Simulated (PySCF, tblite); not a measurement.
# C5H10GeN2: geometry, infrared bands and NMR shifts

Aim: predict the infrared bands and NMR shifts of C5H10GeN2 (`CN(/C=C\C#N)[CH2][GeH3]`).

The runs use tblite 0.8.0 and PySCF 2.14.0, with density-fitted response routines of our own; the level of theory stands in each step. All values are computed, except where a source is named. Atoms count from 0, in the outputs and in this text.

## Step 1: The starting structure

18 atoms, charge 0, multiplicity 1; geometry from: force field or distance geometry start.

Bonds of the start (Å): C0–N1 1.48, N1–C2 1.40, C2–C3 1.34, C3–C4 1.44, C4–N5 1.15, N1–C6 1.44, C6–Ge7 1.93, C0–H8 1.09, C0–H9 1.11, C0–H10 1.13, C2–H11 1.09, C3–H12 1.08, C6–H13 1.11, C6–H14 1.13, Ge7–H15 1.56, Ge7–H16 1.54, Ge7–H17 1.55.

## Step 2: Geometry optimisation with GFN2-xTB

What the job is given:

```
{"job": {"kind": "relax", "xc": "GFN2-xTB", "basis": "xTB"}, "charge": 0, "multiplicity": 1}
C     -0.345300    -1.109000     1.365700
N     -0.488900    -0.639900    -0.030300
C     -1.706100    -0.095900    -0.470600
C     -1.974400     1.212700    -0.491100
C     -0.976300     2.128000    -0.007000
N     -0.189800     2.881400     0.372400
C      0.687700    -0.786900    -0.853600
Ge     2.249100     0.160300    -0.225900
H      0.557200    -0.732900     1.837700
H     -0.493400    -2.202200     1.443600
H     -1.244500    -0.670300     1.895000
H     -2.487200    -0.767600    -0.829500
H     -2.950900     1.522900    -0.839300
H      0.853900    -1.862500    -1.082900
H      0.396000    -0.304400    -1.830900
H      2.250700     1.584300    -0.869600
H      2.322600     0.258600     1.311000
H      3.530700    -0.570500    -0.706300
```

Launch:

```
> OMP_NUM_THREADS=1 python probes_run.py task.json out
```

The driver reads the jobs from task.json and runs them one after another.

What it wrote:

```text
step      E/eV     max force
  0    -638.41489    2.646
  1    -638.62493    1.134
  2    -638.66425    2.717
  3    -638.71677    1.098
  4    -638.74341    0.382
  5    -638.76146    0.252
  6    -638.77263    0.326
  7    -638.78090    0.267
  8    -638.79055    0.252
  9    -638.80224    0.303
 10    -638.81557    0.341
 11    -638.82771    0.311
 12    -638.83946    0.295
 13    -638.85293    0.295
 14    -638.87036    0.369
 15    -638.88969    0.429
 16    -638.90976    0.391
 17    -638.92927    0.337
 18    -638.94924    0.402
 19    -638.97059    0.369
 20    -638.98796    0.341
 21    -638.99855    0.291
 22    -639.00433    0.283
 23    -639.01178    0.211
 24    -639.02126    0.291
 25    -639.02883    0.305
 26    -639.03885    0.291
 27    -639.05096    0.318
 28    -639.06711    0.332
 29    -639.08507    0.306
 30    -639.10502    0.304
 31    -639.12814    0.611
 32    -639.15738    0.857
 33    -639.19078    0.717
 34    -639.21763    0.324
 35    -639.23312    0.310
 36    -639.24425    0.884
 37    -639.25668    0.466
 38    -639.26945    0.431
 39    -639.27646    0.401
 40    -639.28617    0.395
 41    -639.29410    0.505
 42    -639.31484    0.475
 43    -639.33072    0.254
 44    -639.34959    0.369
 45    -639.37007    0.306
 46    -639.38939    0.361
 47    -639.40603    0.359
 48    -639.42748    0.341
 49    -639.44361    0.393
 50    -639.45705    0.711
 51    -639.47629    0.276
 52    -639.48924    0.279
 53    -639.50101    0.351
 54    -639.50717    0.394
 55    -639.51597    0.264
 56    -639.52315    0.231
 57    -639.53153    0.255
 58    -639.53992    0.299
 59    -639.54851    0.226
 60    -639.55604    0.410
 61    -639.56637    0.268
 62    -639.57239    0.375
 63    -639.57966    0.188
 64    -639.58802    0.360
 65    -639.59681    0.274
 66    -639.60237    0.516
 67    -639.60923    0.193
 68    -639.61492    0.230
 69    -639.62072    0.137
 70    -639.62464    0.178
 71    -639.62839    0.132
 72    -639.63225    0.184
 73    -639.63541    0.161
 74    -639.63790    0.166
 75    -639.63978    0.116
 76    -639.64131    0.093
 77    -639.64262    0.224
 78    -639.64379    0.156
 79    -639.64481    0.123
 80    -639.64572    0.054
 81    -639.64619    0.042
 82    -639.64658    0.048
 83    -639.64693    0.053
 84    -639.64735    0.051
 85    -639.64776    0.050
 86    -639.64807    0.038
 87    -639.64829    0.032
 88    -639.64847    0.030
 89    -639.64867    0.032
 90    -639.64888    0.037
 91    -639.64910    0.045
 92    -639.64937    0.063
 93    -639.64973    0.069
 94    -639.65019    0.077
 95    -639.65072    0.060
 96    -639.65123    0.056
 97    -639.65170    0.058
 98    -639.65228    0.063
 99    -639.65318    0.079
100    -639.65443    0.102
101    -639.65571    0.078
102    -639.65657    0.047
103    -639.65688    0.093
104    -639.65712    0.073
105    -639.65729    0.033
106    -639.65749    0.036
107    -639.65759    0.024
108    -639.65773    0.021
109    -639.65784    0.024
110    -639.65798    0.026
111    -639.65809    0.025
112    -639.65821    0.027
113    -639.65837    0.032
114    -639.65860    0.030
115    -639.65885    0.035
116    -639.65906    0.033
117    -639.65922    0.030
118    -639.65936    0.059
119    -639.65946    0.030
120    -639.65958    0.030
121    -639.65965    0.053
122    -639.65969    0.029
123    -639.65973    0.025
124    -639.65983    0.022
125    -639.65993    0.026
126    -639.66003    0.023
127    -639.66010    0.019
128    -639.66018    0.025
129    -639.66025    0.032
130    -639.66033    0.029
131    -639.66040    0.021
132    -639.66046    0.016
133    -639.66051    0.017
134    -639.66056    0.017
135    -639.66061    0.016
136    -639.66065    0.011
137    -639.66069    0.018
138    -639.66073    0.024
139    -639.66078    0.031
140    -639.66086    0.031
141    -639.66099    0.023
142    -639.66115    0.029
143    -639.66132    0.038
144    -639.66153    0.061
145    -639.66177    0.057
146    -639.66213    0.047
147    -639.66255    0.051
148    -639.66300    0.053
149    -639.66344    0.065
150    -639.66408    0.062
151    -639.66481    0.146
152    -639.66580    0.092
153    -639.66655    0.240
154    -639.66743    0.142
155    -639.66848    0.086
156    -639.66476    0.383
157    -639.67011    0.102
158    -639.67117    0.065
159    -639.66687    0.784
160    -639.67336    0.128
161    -639.67462    0.060
162    -639.66709    0.957
163    -639.67663    0.071
164    -639.67792    0.077
165    -639.67521    0.535
166    -639.68118    0.154
167    -639.68295    0.143
168    -639.68015    0.320
169    -639.68795    0.152
170    -639.69036    0.100
171    -639.69166    0.264
172    -639.69749    0.106
173    -639.69883    0.090
174    -639.70091    0.113
175    -639.70216    0.070
176    -639.70459    0.095
177    -639.70641    0.132
178    -639.70784    0.140
179    -639.70914    0.099
180    -639.71052    0.060
181    -639.71191    0.153
182    -639.71305    0.159
183    -639.71446    0.164
184    -639.71599    0.167
185    -639.71769    0.079
186    -639.71906    0.075
187    -639.72099    0.112
188    -639.72242    0.146
189    -639.72351    0.131
190    -639.72433    0.101
191    -639.72508    0.061
192    -639.72582    0.061
193    -639.72657    0.062
194    -639.72733    0.048
195    -639.72804    0.046
196    -639.72862    0.047
197    -639.72910    0.065
198    -639.72941    0.070
199    -639.72989    0.073
200    -639.73026    0.060
201    -639.73058    0.063
202    -639.73096    0.051
203    -639.73135    0.054
204    -639.73180    0.053
205    -639.73224    0.047
206    -639.73262    0.036
207    -639.73288    0.024
208    -639.73302    0.029
209    -639.73310    0.019
210    -639.73314    0.012
211    -639.73317    0.010
```

Relaxation path: (not every step is listed)

```csv
step,energy from step 0 (eV),largest force (eV/Å)
0,0.0000,2.6458
1,-0.2100,1.1345
2,-0.2494,2.7170
3,-0.3019,1.0979
4,-0.3285,0.3821
5,-0.3466,0.2525
6,-0.3577,0.3265
7,-0.3660,0.2671
8,-0.3757,0.2517
27,-0.6361,0.3179
46,-0.9745,0.3614
65,-1.1819,0.2744
84,-1.2325,0.0511
103,-1.2420,0.0932
122,-1.2448,0.0286
141,-1.2461,0.0235
160,-1.2585,0.1277
179,-1.2943,0.0989
198,-1.3145,0.0699
206,-1.3177,0.0361
207,-1.3180,0.0243
208,-1.3181,0.0288
209,-1.3182,0.0194
210,-1.3183,0.0124
211,-1.3183,0.0100
```

Distances of close pairs at the start and the end, largest changes first:

| bond | before (Å) | after (Å) | change (Å) |
| --- | --- | --- | --- |
| Ge7–H15 | 1.563 | 1.480 | -0.082 |
| C6–Ge7 | 1.931 | 2.008 | +0.077 |
| N1–C2 | 1.404 | 1.345 | -0.059 |
| Ge7–H16 | 1.542 | 1.491 | -0.051 |
| C3–C4 | 1.438 | 1.390 | -0.048 |
| C0–H10 | 1.132 | 1.089 | -0.043 |
| C0–N1 | 1.480 | 1.438 | -0.042 |
| Ge7–H17 | 1.552 | 1.510 | -0.041 |

The next job starts from the end point, and lists it.

## Step 3: Harmonic vibrations with GFN2-xTB

What the job is given:

```
{"job": {"kind": "ir", "xc": "GFN2-xTB", "basis": "xTB"}, "charge": 0, "multiplicity": 1}
C     -0.441687    -1.821471     1.054479
N     -0.595218    -0.750580     0.107489
C     -1.581340     0.153108     0.249003
C     -1.674806     1.383006    -0.316523
C     -0.627694     2.029586    -0.962434
N      0.262264     2.596407    -1.431294
C      0.511021    -0.544849    -0.789287
Ge     2.010922     0.596622    -0.096788
H      0.398753    -1.619978     1.729874
H     -0.243140    -2.758563     0.528483
H     -1.347262    -1.935406     1.647598
H     -2.405330    -0.188249     0.864771
H     -2.580796     1.955461    -0.187589
H      0.909728    -1.528704    -1.051137
H      0.127427    -0.097203    -1.706422
H      2.680807     1.358838    -1.174456
H      1.544429     1.493302     0.998881
H      3.043160    -0.315012     0.523695
```

What it wrote:

```text
mode    cm-1     km/mol
  1      51.8      5.52
  2      82.3      3.67
  3     113.7      9.00
  4     139.6      0.78
  5     168.2     10.93
  6     197.5      0.58
  7     229.0     10.06
  8     292.4      2.60
  9     337.1      4.30
 10     405.5      5.59
 11     443.7     12.26
 12     485.2     36.24
 13     496.5     27.32
 14     518.9     19.29
 15     598.3     48.90
 16     699.8     11.49
 17     721.6     11.53
 18     756.9    349.36
 19     788.6    108.67
 20     844.3     73.83
 21     866.4     11.61
 22     880.4     21.31
 23     888.0    101.65
 24    1009.6      6.06
 25    1073.4     24.83
 26    1100.8      9.55
 27    1142.7      5.57
 28    1179.7      5.08
 29    1257.9     11.51
 30    1274.1      4.57
 31    1353.9      3.75
 32    1415.5      7.97
 33    1436.8     15.78
 34    1445.6      1.76
 35    1465.4     10.17
 36    1489.3      8.66
 37    1642.6    474.33
 38    1930.5    321.17
 39    2070.0    339.55
 40    2161.0    305.25
 41    2317.6    330.59
 42    2910.4     40.59
 43    2936.9     36.15
 44    2971.5     39.76
 45    2979.3     22.23
 46    3028.5     12.82
 47    3039.5     42.81
 48    3084.2     16.15
```

Which atoms move in the most intense modes:

```csv
cm⁻¹,km/mol,atoms
757,349.4,"H16 36 %, H15 34 %, H17 25 %"
789,108.7,"C6 22 %, H14 21 %, H13 20 %, H15 12 %"
888,101.7,"H17 38 %, H16 27 %, H15 13 %"
1643,474.3,"C2 55 %, C3 28 %, N1 12 %"
1930,321.2,H17 91 %
2070,339.6,H16 84 %
2161,305.2,H15 88 %
2318,330.6,"C4 61 %, N5 37 %"
```

## Step 4: Shielding tensors: PBE0/pcSseg-1

The job, as its differences from that of step 3:

```diff
@@ -1,2 +1,2 @@
-{"job": {"kind": "ir", "xc": "GFN2-xTB", "basis": "xTB"}, "charge": 0, "multiplicity": 1}
+{"job": {"kind": "nmr", "xc": "PBE0", "basis": "pcSseg-1"}, "charge": 0, "multiplicity": 1}
 C     -0.441687    -1.821471     1.054479
```

With the program's defaults for keys left out, this is: GIAO PBE0/pcSseg-1 NMR shielding, non-relativistic, gas phase.

What it wrote:

```text
coarse grid: 68280 points
cycle   1  E = -2382.0250124228  dE =  4.321e-01  |g| = 9.353e-01  |ddm| = 3.964e+00
cycle   2  E = -2381.8693060737  dE =  1.557e-01  |g| = 1.204e+00  |ddm| = 1.507e+00
cycle   3  E = -2382.0771975215  dE = -2.079e-01  |g| = 4.249e-01  |ddm| = 1.208e+00
cycle   4  E = -2382.1155384245  dE = -3.834e-02  |g| = 8.131e-02  |ddm| = 3.393e-01
cycle   5  E = -2382.1163511910  dE = -8.128e-04  |g| = 3.395e-02  |ddm| = 7.785e-02
cycle   6  E = -2382.1166092017  dE = -2.580e-04  |g| = 8.477e-03  |ddm| = 3.312e-02
cycle   7  E = -2382.1166240724  dE = -1.487e-05  |g| = 2.712e-03  |ddm| = 9.608e-03
cycle   8  E = -2382.1166256836  dE = -1.611e-06  |g| = 6.382e-04  |ddm| = 2.302e-03
final grid: 144784 points
cycle   9  E = -2382.1166164367  dE =  6.435e-08  |g| = 1.169e-03  |ddm| = 3.340e-03
cycle  10  E = -2382.1166154050  dE =  1.032e-06  |g| = 2.422e-03  |ddm| = 2.957e-03
cycle  11  E = -2382.1166167399  dE = -1.335e-06  |g| = 3.398e-04  |ddm| = 1.977e-03
cycle  12  E = -2382.1166167636  dE = -2.374e-08  |g| = 2.616e-05  |ddm| = 2.438e-04
cycle  13  E = -2382.1166167637  dE = -1.228e-10  |g| = 1.692e-05  |ddm| = 3.816e-05
converged SCF energy = -2382.1166167637

GIAO shielding tensors (ppm)
atom      isotropic    diamagn.    paramagn.     s11        s22        s33       span
  0 C      141.362     246.341    -104.978    109.753    127.748    186.585     76.832
  1 N      155.820     331.837    -176.017     73.215    187.464    206.781    133.567
  2 C       31.618     253.246    -221.627    -76.681     46.620    124.915    201.596
  3 C      122.345     257.523    -135.179     60.162    141.392    165.481    105.319
  4 C       56.817     262.793    -205.976    -54.250    -49.878    274.579    328.829
  5 N      -49.364     341.187    -390.551   -225.294   -133.223    210.424    435.718
  6 C      146.056     251.585    -105.529    118.645    143.285    176.239     57.594
  7 Ge    1568.570    2758.097   -1189.527   1503.924   1539.836   1661.950    158.025
  8 H       28.536      30.755      -2.219     23.582     27.808     34.218     10.636
  9 H       28.841      29.736      -0.895     25.011     26.156     35.357     10.346
 10 H       28.892      30.113      -1.221     24.954     26.922     34.800      9.847
 11 H       25.477      31.552      -6.075     22.384     25.649     28.397      6.013
 12 H       27.756      28.378      -0.621     23.288     28.216     31.766      8.478
 13 H       28.787      32.816      -4.030     23.657     28.569     34.134     10.477
 14 H       27.591      33.945      -6.354     24.836     25.573     32.366      7.530
 15 H       27.833      31.258      -3.425     20.750     23.282     39.466     18.717
 16 H       27.941      31.709      -3.768     21.487     23.800     38.536     17.049
 17 H       27.751      30.486      -2.736     20.528     23.081     39.643     19.115
```

Run time: 2.3 min. Hardware: 1 thread of Intel Xeon at 2.50GHz, shared host; peak memory 0.91 GiB.

The references, computed at this level on geometries of the same kind, shield at (ppm): 1H TMS 31.72, 13C TMS 186.9, 15N NH3 267.7, 73Ge GeMe4 1331. Their shielding less the atom's gives the shift. The references are single molecules in the gas phase, so shifts against H2O, NH3, PH3, H3PO4 or CFCl3 are not on the usual liquid scales and can be off by tens of ppm. Atoms listed in one row are averaged.

| atoms | environment | σ (ppm) | δ (ppm) |
| --- | --- | --- | --- |
| C2 | alkene carbon bearing nitrogen | 31.6 | 155.3 |
| C4 | nitrile carbon | 56.8 | 130.1 |
| C3 | β carbon of an enol-ether or enamine type C=C | 122.3 | 64.6 |
| C0 | methyl carbon bonded to N | 141.4 | 45.6 |
| C6 | sp3 CH2 bonded to Ge and N | 146.1 | 40.9 |
| H11 | hydrogen on an alkene carbon bearing nitrogen | 25.48 | 6.24 |
| H12 | hydrogen on a β carbon of an enol-ether or enamine type C=C | 27.76 | 3.96 |
| H15, H16, H17 | hydrogen on a germanium bonded to C | 27.84 | 3.88 |
| H13, H14 | hydrogen on an sp3 CH2 bonded to Ge and N | 28.19 | 3.53 |
| H8, H9, H10 | hydrogen on a methyl carbon bonded to N | 28.76 | 2.96 |
| N5 | nitrile nitrogen | -49.4 | 317.1 |
| N1 | enamine nitrogen | 155.8 | 111.9 |
| Ge7 | germanium bonded to C, 3 H | 1569 | -238 |

The run also stored atomic charges by several schemes (e):

```csv
atoms,Mulliken,IAO,Hirshfeld,ESP fit
C0,-0.05,-0.30,-0.05,-0.35
N1,-0.61,-0.12,-0.03,-0.10
C2,0.21,0.00,0.03,0.15
C3,-0.23,-0.34,-0.11,-0.74
C4,0.09,0.13,0.07,0.61
N5,-0.30,-0.30,-0.23,-0.56
C6,-0.28,-0.40,-0.10,-0.18
Ge7,0.20,0.46,0.28,0.27
```

Mayer bond orders: C0–N1 0.95, N1–C2 1.19, C2–C3 1.63, C3–C4 1.11, C4–N5 2.88, N1–C6 0.92, C6–Ge7 0.87.

The fields below are evaluated on a grid from the run's orbitals.

Frontier orbitals at PBE0/pcSseg-1, with the share of their density that lies nearest to each atom:

| orbital | energy (eV) | lies on |
| --- | --- | --- |
| HOMO | -6.12 | N1 27 %; C3 27 %; N5 16 % |
| LUMO | -0.56 | C2 31 %; N5 14 %; C3, C4 about 12 % each |

ELF in a plane through or near 8 of the atoms.

Ten even steps from '0' (0.00) to '9' (1.00):
```
0000000000000000000000000000
0000000000000000000000000000
0000000000000010000000000000
0000000000005999700000000000
0000000000005999800000000000
0000000277202798523433200000
0000002899955552865766530000
0000000399922866822857873000
0000154101476410367778983000
0000799963577510001356530000
0000599943877534421100000000
0000024521521266222499960000
0000002456500132265399994000
0000000011100025522589981000
0000000000000169996212210000
0000000000000289998200000000
0000000000000048884000000000
0000000000000000000000000000
0000000000000000000000000000
0000000000000000000000000000
```
The map spans 11.0 Å across and 11.6 Å up, centred on the molecule. Atoms in the plane (x, y in Å): C0 (-2.0, -0.7), C2 (-0.8, 1.4), C3 (0.3, 2.2), C4 (1.6, 1.7), Ge7 (1.5, -1.4), H11 (-1.7, 1.9), H12 (0.2, 3.2), H15 (2.9, -1.5).

log10 of the density (e/Å³) in the same plane.

Ten even steps from ' ' (-4.0) to '@' (1.4):
```
                                                        
                                                        
                      ..::::::::::..                    
                  ..::--==++++++==--::::....            
            ....::----==++**##****====------::..        
          ..::--==++++++**######****++++======--::..    
          ..--==++**########@@%%########****++==--::    
        ..::--==**####%%@@########%%%%%%%%##**++==--..  
      ..--====++++**########**++****########**++==--..  
    ..::==++********##%%%%##++++++++++******++==--::    
    ..::==++##############**********++++++++==--::..    
    ..::--++**##@@%%##**********##%%##******++==--::    
      ..::==++********++==++****%%@@@@######**==--::..  
        ..--======++========++****##******++++==::::    
          ..::::------::--==++********++====--::....    
              ..........::--==++++++++==----::..        
                        ..::----====----::::..          
                            ....::::....                
                                                        
                                                        
```
The map spans 11.0 Å across and 11.6 Å up, centred on the molecule. Atoms in the plane (x, y in Å): C0 (-2.0, -0.7), C2 (-0.8, 1.4), C3 (0.3, 2.2), C4 (1.6, 1.7), Ge7 (1.5, -1.4), H11 (-1.7, 1.9), H12 (0.2, 3.2), H15 (2.9, -1.5).

On the surface of density 0.002 e/bohr³ the electrostatic potential runs from -1.97 V near N5 to 1.50 V near H11.

## Step 5: Summary of results

| quantity | value |
| --- | --- |
| strongest single infrared mode (GFN2-xTB) | 1643 cm⁻¹, 474 km/mol |
| zero-point energy (GFN2-xTB) | 83.9 kcal/mol |
| 13C shifts against TMS (PBE0/pcSseg-1) | 155.3, 130.1, 64.6, 45.6, 40.9 ppm |
| 1H shifts against TMS (PBE0/pcSseg-1, means over atoms taken as alike) | 6.24, 3.96, 3.88, 3.53, 2.96 ppm |
| 15N shifts against NH3 (PBE0/pcSseg-1) | 317.1, 111.9 ppm |
| 73Ge shifts against GeMe4 (PBE0/pcSseg-1) | -238 ppm |
| surface potential, least and greatest | -1.97 V and 1.50 V |

**Reading.** The optimisation took 211 steps and gained 1.318 eV; among the close pairs (by a distance rule), Ge7–H15 changed most, from 1.563 to 1.480 Å. All 48 modes are real, so the xTB geometry is a minimum. The strongest single mode, at 1643 cm⁻¹, moves mainly C2 and C3. GFN2-xTB is a fitted tight-binding method: band positions and strengths are rough. Its intensities can rank the bands wrongly. The most deshielded carbon is C2 (alkene carbon bearing nitrogen), at 155.3 ppm: an sp2 carbon further deshielded by the attached heteroatom. The most deshielded hydrogen is H11 (hydrogen on an alkene carbon bearing nitrogen), at 6.24 ppm: attached to an sp2 carbon and in the plane of the double bond. At PBE0/pcSseg-1: The widest tensor belongs to N5: span 436 ppm, with a paramagnetic part of -391 ppm. At PBE0/pcSseg-1, counted by nearest atom on the grid, the HOMO lies on N1 27 %; C3 27 %, the LUMO on C2 31 %; N5 14 %. Spin-orbit coupling is left out, which matters for shieldings and couplings at and beside the heavy atoms.
